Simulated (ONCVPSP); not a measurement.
# Tl, ONCV: a sweep of the rcfact, part 2 of 3

Aim: generate and test one potential in full, then change the rcfact and see what happens to hardness, ghosts and transferability.

ONCVPSP 4.0.1; first potential PBE, fully relativistic. Earlier steps stand in the parts before.

### Step 6. Now with rcfact = 0.96

Input file Tl.dat:

```
# ATOM AND REFERENCE CONFIGURATION
# atsym  z   nc   nv     iexc    psfile
  Tl 81.00   13    2        4      upf
#
#   n    l    f
    1    0    2.00
    2    0    2.00
    2    1    6.00
    3    0    2.00
    3    1    6.00
    3    2   10.00
    4    0    2.00
    4    1    6.00
    4    2   10.00
    4    3   14.00
    5    0    2.00
    5    1    6.00
    5    2   10.00
    6    0    2.00
    6    1    1.00
#
# PSEUDOPOTENTIAL AND OPTIMIZATION
# lmax
    1
#
#   l,   rc,      ep,       ncon, nbas, qcut
    0    2.10    0.00    4    8    3.20
    1    3.00    0.00    4    7    2.40
#
# LOCAL POTENTIAL
# lloc, lpopt,  rc(5),   dvloc0
    4    5    1.35   -1.00
#
# VANDERBILT-KLEINMAN-BYLANDER PROJECTORs
# l, nproj, debl
    0    1    1.10
    1    2    3.20
#
# MODEL CORE CHARGE
# icmod, fcfact, rcfact
    3    3.75    0.96
#
# LOG DERIVATIVE ANALYSIS
# epsh1, epsh2, depsh
   -2.00    5.00    0.02
#
# OUTPUT GRID
# rlmax, drl
    6.00    0.01
#
# TEST CONFIGURATIONS
# ncnf
    4
# nvcnf
#   n    l    f
    2
    6    0    2.00
    6    1    0.00
#
    2
    6    0    1.00
    6    1    0.00
#
    2
    6    0    2.00
    6    1    0.50
#
    2
    6    0    0.00
    6    1    3.00
#
```

The run is started by

```sh
$ oncvpspr.x < Tl.dat > Tl.out
```

What the program wrote to Tl.out (without the consistency checks and plot data):

```text
ONCVPSP  (Optimized Norm-Conservinng Vanderbilt PSeudopotential)
relativistic version 4.0.1

[... all-electron levels as in step 2 ...]

Begin loop to  construct optimized pseudo wave functions
and semi-local pseudopoentials for all angular momenta

Calculating optimized projector #   1

 for l=   0

    Fraction of norm inside rc  0.373828
    Optimizing pswf for qcut=   3.20 a_B^-1,  ecut=   5.11 Ha
    Residual kinetic energy error=  2.02D-03 Ha

    Energy error per electron        Cutoff
         Ha          eV             Ha
         0.01000     0.27211        3.79
         0.00100     0.02721        6.50
         0.00010     0.00272       31.37
         0.00001     0.00027       38.91

   Wellstate for l =  1  n =  9 kap= -2
     eigenvalue =   3.1224
     asymptotic potential =   3.6224
     half-point radius =  4.9268

Calculating optimized projector #   1

 for l=   1

    Fraction of norm inside rc  0.303766
    Optimizing pswf for qcut=   2.40 a_B^-1,  ecut=   2.88 Ha
    Residual kinetic energy error=  9.16D-04 Ha

    Energy error per electron        Cutoff
         Ha          eV             Ha
         0.01000     0.27211        0.78
         0.00100     0.02721        2.67
         0.00010     0.00272       12.81
         0.00001     0.00027       16.20

Calculating optimized projector #   2

 for l=   1

    Fraction of norm inside rc  0.202938
    Optimizing pswf for qcut=   2.40 a_B^-1,  ecut=   2.88 Ha
    Residual kinetic energy error=  3.35D-01 Ha

    Energy error per electron        Cutoff
         Ha          eV             Ha
         0.01000     0.27211        9.10
         0.00100     0.02721       19.86
         0.00010     0.00272       23.11
         0.00001     0.00027       28.89

   Wellstate for l =  1  n =  9 kap=  1
     eigenvalue =   3.0843

Calculating optimized projector #   1

 for l=   1

    Fraction of norm inside rc  0.453385
    Optimizing pswf for qcut=   2.40 a_B^-1,  ecut=   2.88 Ha
    Residual kinetic energy error=  6.89D-04 Ha

    Energy error per electron        Cutoff
         Ha          eV             Ha
         0.01000     0.27211        1.12
         0.00100     0.02721        1.90
         0.00010     0.00272       13.01
         0.00001     0.00027       16.47

Calculating optimized projector #   2

 for l=   1

    Fraction of norm inside rc  0.217992
    Optimizing pswf for qcut=   2.40 a_B^-1,  ecut=   2.88 Ha
    Residual kinetic energy error=  4.51D-01 Ha

    Energy error per electron        Cutoff
         Ha          eV             Ha
         0.01000     0.27211        8.12
         0.00100     0.02721       19.42
         0.00010     0.00272       23.02
         0.00001     0.00027       28.84

Construct Vanderbilt / Kleinmman-Bylander projectors

B matrix Hermiticity error, ll=  1  kap= -2
   1   2    9.0412D-05

  Orthonormal projector coefficients  7.1412E+00  8.4452E-01

B matrix Hermiticity error, ll=  1  kap=  1
   1   2    1.1236D-04

  Orthonormal projector coefficients  7.1814E+00  8.3264E-01

 Orthonormal scalar projector coefficients, l =  1
  7.1384E+00  8.4213E-01  1.3738E-02  8.6659E-04

 Orthonormal spin-orbit projector coefficients, l =  1
 -5.1149E-01  4.3608E-01  7.3848E-02 -1.7380E-02

Model core correction analysis
  based on d2Exc/dn_idn_j

d2excae - all-electron derivatives

   -2.217005D-02   -1.553814D-02
   -1.553652D-02   -2.129357D-02

d2excps - pseudofunction derivatives with no core correction

   -4.327423D-02   -2.417220D-02
   -2.417007D-02   -2.914502D-02

rms 2nd derivative error    1.280739E-02

rmatch, rhocmatch    2.4207    0.2092

Teter function model core charge with specified parameters

d2excps - pseudofunction derivatives with core correction

   -3.787692D-02   -2.292567D-02
   -2.292298D-02   -2.894048D-02

rms 2nd derivative error    1.017738E-02

Pseudoatom total energy   -2.050646

Diagnostic tests using Vanderbilt-Kleinman-Bylander pseudopotentials
  relativistic with J = L +/- 1/2 projectors

   l  kap   rcore       rmatch      e in        delta e    norm test   slope test

   0  -1   2.1095213   2.1735710  -0.3498988  -0.0000016   0.9999997   1.0000250

   1  -2   3.0023739   3.0935325  -0.0775740  -0.0000003   0.9999933   1.0000448
   1   1   3.0023739   3.0935325  -0.1156616   0.0000002   1.0000029   1.0000008
   1  -2   3.0023739   3.0935325   3.1224261   0.0000218   1.0001276   1.0001276
   1   1   3.0023739   3.0935325   3.0501318   0.0000113   1.0001099   1.0001099

Diagnostic tests using Vanderbilt-Kleinman-Bylander pseudopotentials
  relativistic with scalar and spin-orbit non-local projectors

   l  kap   rcore       rmatch      e in        delta e    norm test   slope test

   0  -1   2.1095213   2.1735710  -0.3498988  -0.0000016   0.9999997   1.0000250

   1  -2   3.0023739   3.0935325  -0.0775740  -0.0000915   0.9996614   0.9684622
   1   1   3.0023739   3.0935325  -0.1156616  -0.0001283   0.9998418   0.9972537
   1  -2   3.0023739   3.0935325   3.1224261  -0.0001103   1.0001926   1.0001926
   1   1   3.0023739   3.0935325   3.0501318  -0.0001676   1.0001646   1.0001646

Ghost test for J = L + 1/2

 Testing for bound ghosts
   n   l    E NL Schr. Eq   E Basis Diag.   E Cutoff

       0                       -7.113749     41.95  WARNING - GHOST(-)
   1   0       -0.349900       -0.347423     41.95

   2   1       -0.077574       -0.073054     24.55

 Testing for highly-localized positive-energy ghosts
       l    <radius>/rc     E Basis Diag.   E Cutoff

       1        0.319790        0.371525     24.55  WARNING - GHOST(+)

Ghost test for J = L - 1/2

 Testing for bound ghosts
   n   l    E NL Schr. Eq   E Basis Diag.   E Cutoff

       0                       -7.113749     41.95  WARNING - GHOST(-)
   1   0       -0.349900       -0.347423     41.95

   2   1       -0.115661       -0.113934     24.55

 Testing for highly-localized positive-energy ghosts
       l    <radius>/rc     E Basis Diag.   E Cutoff

       1        0.849366        0.936723     24.55  WARNING - GHOST(+)

Test configuration 0

   n   l kap    f        eae           eps        diff
   1   0  -1  2.0000-3141.71484576
   2   0  -1  2.0000 -558.88532118
   2   1  -2  4.0000 -460.45451334
   2   1   1  2.0000 -536.37900036
   3   0  -1  2.0000 -133.38254698
   3   1  -2  4.0000 -106.37627269
   3   1   1  2.0000 -123.25606798
   3   2  -3  6.0000  -86.10743793
   3   2   2  4.0000  -89.71123906
   4   0  -1  2.0000  -29.76757613
   4   1  -2  4.0000  -21.30439189
   4   1   1  2.0000  -25.40806384
   4   2  -3  6.0000  -13.43694397
   4   2   2  4.0000  -14.20234999
   4   3  -4  8.0000   -4.10127791
   4   3   3  6.0000   -4.27026849
   5   0  -1  2.0000   -4.79975597
   5   1  -2  4.0000   -2.59548399
   5   1   1  2.0000   -3.33838724
   5   2  -3  6.0000   -0.53579531
   5   2   2  4.0000   -0.61648038
   6   0  -1  2.0000   -0.34989882   -0.34990044   -1.62E-06
   6   1  -2  0.6667   -0.07757395   -0.07757427   -3.15E-07
   6   1   1  0.3333   -0.11566164   -0.11566147    1.72E-07

    Total energies and differences
      AE_ref= -2.02888594E+04  AE_tst= -2.02888594E+04  dif=  0.00E+00
      PS_ref= -2.05064561E+00  PS_tst= -2.05064561E+00  dif=  1.78E-15
      PSP excitation error= -1.78E-15

Test configuration 1

   n   l kap    f        eae           eps        diff
   1   0  -1  2.0000-3141.98509091
   2   0  -1  2.0000 -559.15448336
   2   1  -2  4.0000 -460.72372554
   2   1   1  2.0000 -536.64833563
   3   0  -1  2.0000 -133.65158312
   3   1  -2  4.0000 -106.64531641
   3   1   1  2.0000 -123.52512025
   3   2  -3  6.0000  -86.37641999
   3   2   2  4.0000  -89.98022146
   4   0  -1  2.0000  -30.03661755
   4   1  -2  4.0000  -21.57343191
   4   1   1  2.0000  -25.67710674
   4   2  -3  6.0000  -13.70595873
   4   2   2  4.0000  -14.47136768
   4   3  -4  8.0000   -4.37028243
   4   3   3  6.0000   -4.53927311
   5   0  -1  2.0000   -5.06890389
   5   1  -2  4.0000   -2.86514767
   5   1   1  2.0000   -3.60775134
   5   2  -3  6.0000   -0.80425015
   5   2   2  4.0000   -0.88536368
   6   0  -1  2.0000   -0.59942235   -0.59937953    4.28E-05
   6   1  -2  0.0000   -0.28775339   -0.28775339    0.00E+00
   6   1   1  0.0000   -0.34097113   -0.34097113    0.00E+00

    Total energies and differences
      AE_ref= -2.02888594E+04  AE_tst= -2.02886656E+04  dif=  1.94E-01
      PS_ref= -2.05064561E+00  PS_tst= -1.85853184E+00  dif=  1.92E-01
      PSP excitation error=  1.66E-03

Test configuration 2

psatom_r: WARNING lschvkbb convergence error n,l,kap,iter=   2   1  -2

ea(ii),et,emin,emax -3.038737E-01 -3.171151E-01 -3.171151E-01 -3.171151E-01
run_config_r: WARNING for fully non-local PS atom,
 WARNING no output for configuration 3

Test configuration 3

   n   l kap    f        eae           eps        diff
   1   0  -1  2.0000-3141.84123270
   2   0  -1  2.0000 -559.01130652
   2   1  -2  4.0000 -460.58051810
   2   1   1  2.0000 -536.50505106
   3   0  -1  2.0000 -133.50849214
   3   1  -2  4.0000 -106.50222111
   3   1   1  2.0000 -123.38201876
   3   2  -3  6.0000  -86.23336182
   3   2   2  4.0000  -89.83716279
   4   0  -1  2.0000  -29.89353186
   4   1  -2  4.0000  -21.43034913
   4   1   1  2.0000  -25.53402034
   4   2  -3  6.0000  -13.56289298
   4   2   2  4.0000  -14.32829945
   4   3  -4  8.0000   -4.22722601
   4   3   3  6.0000   -4.39621617
   5   0  -1  2.0000   -4.92579798
   5   1  -2  4.0000   -2.72176327
   5   1   1  2.0000   -3.46452681
   5   2  -3  6.0000   -0.66170890
   5   2   2  4.0000   -0.74255507
   6   0  -1  2.0000   -0.46793278   -0.46807387   -1.41E-04
   6   1  -2  0.3333   -0.17656047   -0.17492252    1.64E-03
   6   1   1  0.1667   -0.22205244   -0.22081999    1.23E-03

    Total energies and differences
      AE_ref= -2.02888594E+04  AE_tst= -2.02887895E+04  dif=  6.99E-02
      PS_ref= -2.05064561E+00  PS_tst= -1.98111322E+00  dif=  6.95E-02
      PSP excitation error=  3.34E-04

Test configuration 4

   n   l kap    f        eae           eps        diff
   1   0  -1  2.0000-3141.85073311
   2   0  -1  2.0000 -559.01757098
   2   1  -2  4.0000 -460.58660799
   2   1   1  2.0000 -536.51129629
   3   0  -1  2.0000 -133.51565211
   3   1  -2  4.0000 -106.50937489
   3   1   1  2.0000 -123.38911751
   3   2  -3  6.0000  -86.24028816
   3   2   2  4.0000  -89.84404867
   4   0  -1  2.0000  -29.90119675
   4   1  -2  4.0000  -21.43792761
   4   1   1  2.0000  -25.54164634
   4   2  -3  6.0000  -13.57033822
   4   2   2  4.0000  -14.33576502
   4   3  -4  8.0000   -4.23468287
   4   3   3  6.0000   -4.40367547
   5   0  -1  2.0000   -4.93380354
   5   1  -2  4.0000   -2.72946807
   5   1   1  2.0000   -3.47252780
   5   2  -3  6.0000   -0.66038702
   5   2   2  4.0000   -0.74277818
   6   0  -1  0.0000   -0.43377511   -0.43377511    0.00E+00
   6   1  -2  2.0000   -0.12907930   -0.13216223   -3.08E-03
   6   1   1  1.0000   -0.17820533   -0.18103970   -2.83E-03

    Total energies and differences
      AE_ref= -2.02888594E+04  AE_tst= -2.02883098E+04  dif=  5.50E-01
      PS_ref= -2.05064561E+00  PS_tst= -1.50492448E+00  dif=  5.46E-01
      PSP excitation error=  3.85E-03
```

Run time: 5.6 s. Hardware: 1 thread, shared host.

1 test gave no usable energy difference (6s1 6p0).

Excitation and ionisation energies from 6s2 6p1, with the error of the potential.

```csv
valence configuration,charge,ΔE all-electron (eV),error AE − PS (meV)
6s2 6p0,+1,5.273,+45
6s2 6p0.5,+0.5,1.901,+9.1
6s0 6p3,0,14.955,+105
```

Against the first potential, the loose cutoff stays at 6.5 Ha, the largest error in the tests that it solved is +105 meV (6s0 6p3) and a bound ghost remains (s). The cutoff and ghost tests hold the potential at its reference, so a core or compensation setting can't move them.

[end of part 2 of 3]
